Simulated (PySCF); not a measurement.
# At(2+): dipole response in def2-TZVPPD with ECP60

How polarisable is At(2+) at the levels listed below?

Method: unrestricted determinants in a Gaussian basis, no spin-orbit coupling in the energies. Code: PySCF 2.14.0.

**1. The system**

* Element: astatine (Z = 85)
* Basis: def2-TZVPPD with the def2 core potential (60 electrons) (7s6p4d2f, 59 functions)
* Hamiltonian: a scalar-relativistic core potential
* State 1: At(2+): [Xe] 4f14 5d10 6s2 6p3, high-spin 4S determinant
* Methods: UHF, PBE, PBE0, B3LYP, wB97X-V

Outer shells as boxes (Hund's rule):

At2+ [Xe] 4f14 5d10 6s2 6p3
```
[Xe] core
4f [↑↓][↑↓][↑↓][↑↓][↑↓][↑↓][↑↓]
5d [↑↓][↑↓][↑↓][↑↓][↑↓]
6s [↑↓]
6p [↑ ][↑ ][↑ ]
```

The runs were made by one driver on top of PySCF. The scripts below sum up each run's settings (the driver also hands on starting orbitals that pick excited configurations, and frozen orbitals as a list rather than a count), and the logs come from the driver's own runs. The driver starts from symmetry-adapted Hartree-Fock orbitals, holds the occupation by maximum overlap and uses a logarithmic radial grid for functionals, so a plain start would take other cycles.

It was started by

```
> OMP_NUM_THREADS=1 python atomrun2.py TASK.json OUT
```

The integrals over 59 functions and the set-up took 0.23 s of CPU time.

**2. At(2+)**

UHF:

The input, input.py:

```python
from pyscf import gto, scf, dft, mp, cc
import basis_set_exchange as bse
txt = bse.get_basis("def2-TZVPPD", elements=["At"], fmt="nwchem", header=False)
cut = txt.index("\nECP")
mol = gto.M(atom="At 0 0 0", charge=2, spin=3, symmetry="D2h",
            basis=gto.basis.parse(txt[:cut]),
            ecp={"At": gto.basis.parse_ecp(txt[cut:])})
mf = scf.UHF(mol)
mf.irrep_nelec = {'Ag': (4, 4), 'B1g': (1, 1), 'B2g': (1, 1), 'B3g': (1, 1), 'B1u': (2, 1), 'B2u': (2, 1), 'B3u': (2, 1)}
mf.kernel()
```

What it wrote:

```text
damping factor = 0
level_shift factor = 0
DIIS = <class 'pyscf.scf.diis.CDIIS'>
diis_start_cycle = 1
diis_space = 10
diis_damp = 0
SCF conv_tol = 1e-09
SCF conv_tol_grad = None
number electrons alpha = 13  beta = 10
cycle= 1 E= -260.418932369431  delta_E= -1.2e-09  |g|= 1.24e-05  |ddm|= 0.000137
cycle= 2 E= -260.418932369543  delta_E= -1.13e-10  |g|= 3.94e-06  |ddm|= 4.04e-05
converged SCF energy = -260.418932369543  <S^2> = 3.7535706  2S+1 = 4.0017849
```

It used 1.2 s of CPU time after the integrals (shared host).

The occupied shells:

```csv
shell,electrons,mean orbital energy (eV),spread (eV),rms radius (bohr)
5s α,1,-231.92,0,0.851
5s β,1,-231.18,0,0.851
5p α,3,-158.08,0,0.960
5p β,3,-157.49,0,0.960
5d α,5,-68.843,0,1.19
5d β,5,-68.182,0,1.19
6s α,1,-45.967,0,2.04
6s β,1,-38.701,0,2.04
6p α,3,-28.654,0,2.49
```

⟨S²⟩ = 3.754, ⟨L²⟩ = 0.00.

The driver then solved the coupled dipole response at imaginary frequencies: mean α = 15.83 bohr³, C₆ = 131.2 au for a like pair.

Energies and moments cover only the electrons outside the core potential. The p, d and f levels are scalar averages; spin-orbit coupling splits them strongly at this Z. Spin-orbit coupling is strong in this species (close to jj coupling), so the high-spin LS determinant is a model state, not a physical level.

PBE:

input.py differs from the last one in:

```diff
@@ -7,3 +7,3 @@
             ecp={"At": gto.basis.parse_ecp(txt[cut:])})
-mf = scf.UHF(mol)
+mf = dft.UKS(mol, xc="PBE")
 mf.irrep_nelec = {'Ag': (4, 4), 'B1g': (1, 1), 'B2g': (1, 1), 'B3g': (1, 1), 'B1u': (2, 1), 'B2u': (2, 1), 'B3u': (2, 1)}
```

What it wrote:

```text
damping factor = 0
level_shift factor = 0
DIIS = <class 'pyscf.scf.diis.CDIIS'>
diis_start_cycle = 1
diis_space = 10
diis_damp = 0
SCF conv_tol = 1e-09
SCF conv_tol_grad = None
number electrons alpha = 13  beta = 10
XC functionals = PBE
    J. P. Perdew, K. Burke, and M. Ernzerhof.,  Phys. Rev. Lett. 77, 3865 (1996)
    J. P. Perdew, K. Burke, and M. Ernzerhof.,  Phys. Rev. Lett. 78, 1396 (1997)
    J. P. Perdew, K. Burke, and M. Ernzerhof.,  Phys. Rev. Lett. 77, 3865 (1996)
    J. P. Perdew, K. Burke, and M. Ernzerhof.,  Phys. Rev. Lett. 78, 1396 (1997)
cycle= 1 E= -261.47273118002  delta_E= -0.00799  |g|= 0.0063  |ddm|= 0.611
cycle= 2 E= -261.472749335403  delta_E= -1.82e-05  |g|= 0.00445  |ddm|= 0.0281
cycle= 3 E= -261.472754787042  delta_E= -5.45e-06  |g|= 0.00021  |ddm|= 0.0078
cycle= 4 E= -261.472754802026  delta_E= -1.5e-08  |g|= 8.48e-06  |ddm|= 0.000612
cycle= 5 E= -261.472754802051  delta_E= -2.53e-11  |g|= 1.86e-07  |ddm|= 1.98e-05
converged SCF energy = -261.472754802051  <S^2> = 3.7509831  2S+1 = 4.0004915
```

It used 5.6 s of CPU time after the integrals (shared host).

The driver then solved the coupled dipole response at imaginary frequencies: mean α = 15.97 bohr³, C₆ = 131.7 au for a like pair.

PBE0:

input.py differs from the last one in:

```diff
@@ -7,3 +7,3 @@
             ecp={"At": gto.basis.parse_ecp(txt[cut:])})
-mf = dft.UKS(mol, xc="PBE")
+mf = dft.UKS(mol, xc="PBE0")
 mf.irrep_nelec = {'Ag': (4, 4), 'B1g': (1, 1), 'B2g': (1, 1), 'B3g': (1, 1), 'B1u': (2, 1), 'B2u': (2, 1), 'B3u': (2, 1)}
```

What it wrote:

```text
damping factor = 0
level_shift factor = 0
DIIS = <class 'pyscf.scf.diis.CDIIS'>
diis_start_cycle = 1
diis_space = 10
diis_damp = 0
SCF conv_tol = 1e-09
SCF conv_tol_grad = None
number electrons alpha = 13  beta = 10
XC functionals = PBE0
    C. Adamo and V. Barone.,  J. Chem. Phys. 110, 6158 (1999)
    M. Ernzerhof and G. E. Scuseria.,  J. Chem. Phys. 110, 5029 (1999)
cycle= 1 E= -261.461475077884  delta_E= -0.00478  |g|= 0.00893  |ddm|= 0.441
cycle= 2 E= -261.461499115308  delta_E= -2.4e-05  |g|= 0.00415  |ddm|= 0.0165
cycle= 3 E= -261.461502984952  delta_E= -3.87e-06  |g|= 0.000485  |ddm|= 0.00777
cycle= 4 E= -261.461503045843  delta_E= -6.09e-08  |g|= 1.31e-05  |ddm|= 0.000664
cycle= 5 E= -261.461503045904  delta_E= -6.1e-11  |g|= 6.18e-07  |ddm|= 3.9e-05
converged SCF energy = -261.461503045904  <S^2> = 3.7513993  2S+1 = 4.0006996
```

CPU time 6.4 s on a shared host, the integrals not counted.

The driver then solved the coupled dipole response at imaginary frequencies: mean α = 15.81 bohr³, C₆ = 130.3 au for a like pair.

B3LYP:

input.py differs from the last one in:

```diff
@@ -7,3 +7,3 @@
             ecp={"At": gto.basis.parse_ecp(txt[cut:])})
-mf = dft.UKS(mol, xc="PBE0")
+mf = dft.UKS(mol, xc="B3LYP")
 mf.irrep_nelec = {'Ag': (4, 4), 'B1g': (1, 1), 'B2g': (1, 1), 'B3g': (1, 1), 'B1u': (2, 1), 'B2u': (2, 1), 'B3u': (2, 1)}
```

What it wrote:

```text
damping factor = 0
level_shift factor = 0
DIIS = <class 'pyscf.scf.diis.CDIIS'>
diis_start_cycle = 1
diis_space = 10
diis_damp = 0
SCF conv_tol = 1e-09
SCF conv_tol_grad = None
number electrons alpha = 13  beta = 10
XC functionals = B3LYP
    P. J. Stephens, F. J. Devlin, C. F. Chabalowski, and M. J. Frisch.,  J. Phys. Chem. 98, 11623 (1994)
cycle= 1 E= -261.532022346782  delta_E= -0.00562  |g|= 0.00823  |ddm|= 0.482
cycle= 2 E= -261.532044160113  delta_E= -2.18e-05  |g|= 0.00431  |ddm|= 0.0191
cycle= 3 E= -261.5320485147  delta_E= -4.35e-06  |g|= 0.000391  |ddm|= 0.00771
cycle= 4 E= -261.532048553003  delta_E= -3.83e-08  |g|= 2.09e-05  |ddm|= 0.000542
cycle= 5 E= -261.532048553144  delta_E= -1.41e-10  |g|= 8.31e-07  |ddm|= 4.35e-05
converged SCF energy = -261.532048553144  <S^2> = 3.7508234  2S+1 = 4.0004117
```

It used 6.5 s of CPU time after the integrals (shared host).

The driver then solved the coupled dipole response at imaginary frequencies: mean α = 15.74 bohr³, C₆ = 129.4 au for a like pair.

wB97X-V:

input.py differs from the last one in:

```diff
@@ -7,3 +7,3 @@
             ecp={"At": gto.basis.parse_ecp(txt[cut:])})
-mf = dft.UKS(mol, xc="B3LYP")
+mf = dft.UKS(mol, xc="WB97X_V")
 mf.irrep_nelec = {'Ag': (4, 4), 'B1g': (1, 1), 'B2g': (1, 1), 'B3g': (1, 1), 'B1u': (2, 1), 'B2u': (2, 1), 'B3u': (2, 1)}
```

What it wrote:

```text
damping factor = 0
level_shift factor = 0
DIIS = <class 'pyscf.scf.diis.CDIIS'>
diis_start_cycle = 1
diis_space = 10
diis_damp = 0
SCF conv_tol = 1e-09
SCF conv_tol_grad = None
number electrons alpha = 13  beta = 10
XC functionals = WB97X_V
    N. Mardirossian and M. Head-Gordon.,  Phys. Chem. Chem. Phys. 16, 9904-9924 (2014)
NLC functional = WB97X_V
cycle= 1 E= -261.425977406182  delta_E= -0.00498  |g|= 0.0144  |ddm|= 0.44
cycle= 2 E= -261.426062629293  delta_E= -8.52e-05  |g|= 0.00342  |ddm|= 0.0341
cycle= 3 E= -261.426066001541  delta_E= -3.37e-06  |g|= 0.00116  |ddm|= 0.0111
cycle= 4 E= -261.426066329415  delta_E= -3.28e-07  |g|= 3.08e-05  |ddm|= 0.00162
cycle= 5 E= -261.426066330124  delta_E= -7.1e-10  |g|= 2.87e-06  |ddm|= 0.000196
converged SCF energy = -261.426066330124  <S^2> = 3.7513663  2S+1 = 4.0006831
```

It used 8 s of CPU time after the integrals (shared host).

The driver then solved the coupled dipole response at imaginary frequencies: mean α = 15.77 bohr³, C₆ = 129.9 au for a like pair.

Radial density 4πr²ρ of At(2+) at UHF, the electrons outside the core potential:

```csv
r (bohr),density,spin density
0.00751,2.53e-05,0.000
0.0126,5.81e-05,0.000
0.0213,0.000109,0.000
0.0357,0.000181,0.000
0.0601,0.000304,0.000
0.101,0.00108,0.000
0.170,0.00978,0.000
0.286,0.190,0.005
0.481,5.19,0.129
0.809,24.2,0.216
1.36,10.4,0.470
2.29,3.00,1.712
3.85,0.293,0.254
6.48,0.000987,0.001
```

**3. The response side by side**

At(2+), in atomic units:

```csv
method,mean α,C₆ (like pair),S(−4)
UHF,15.83,131.2,41.91
PBE,15.97,131.7,44.77
PBE0,15.81,130.3,42.96
B3LYP,15.74,129.4,42.89
wB97X-V,15.77,129.9,42.75
```

α(iu) at wB97X-V:

```csv
u (hartree),α(iu) (bohr³)
0,15.77
0.0500,15.66
0.100,15.36
0.200,14.26
0.300,12.79
0.500,9.810
0.750,7.028
1.00,5.250
1.50,3.319
2.00,2.346
3.00,1.390
5.00,0.6633
```

**4. Outcome**

```
   quantity                               value
α of At(2+)  15.74 (B3LYP) to 15.97 (PBE) bohr³
```

What this shows: A single London oscillator with the computed α and C₆ of At(2+) at UHF would have ω = 4 C₆ / (3 α²) = 0.698 hartree. The basis is finite, and no extrapolation was made.
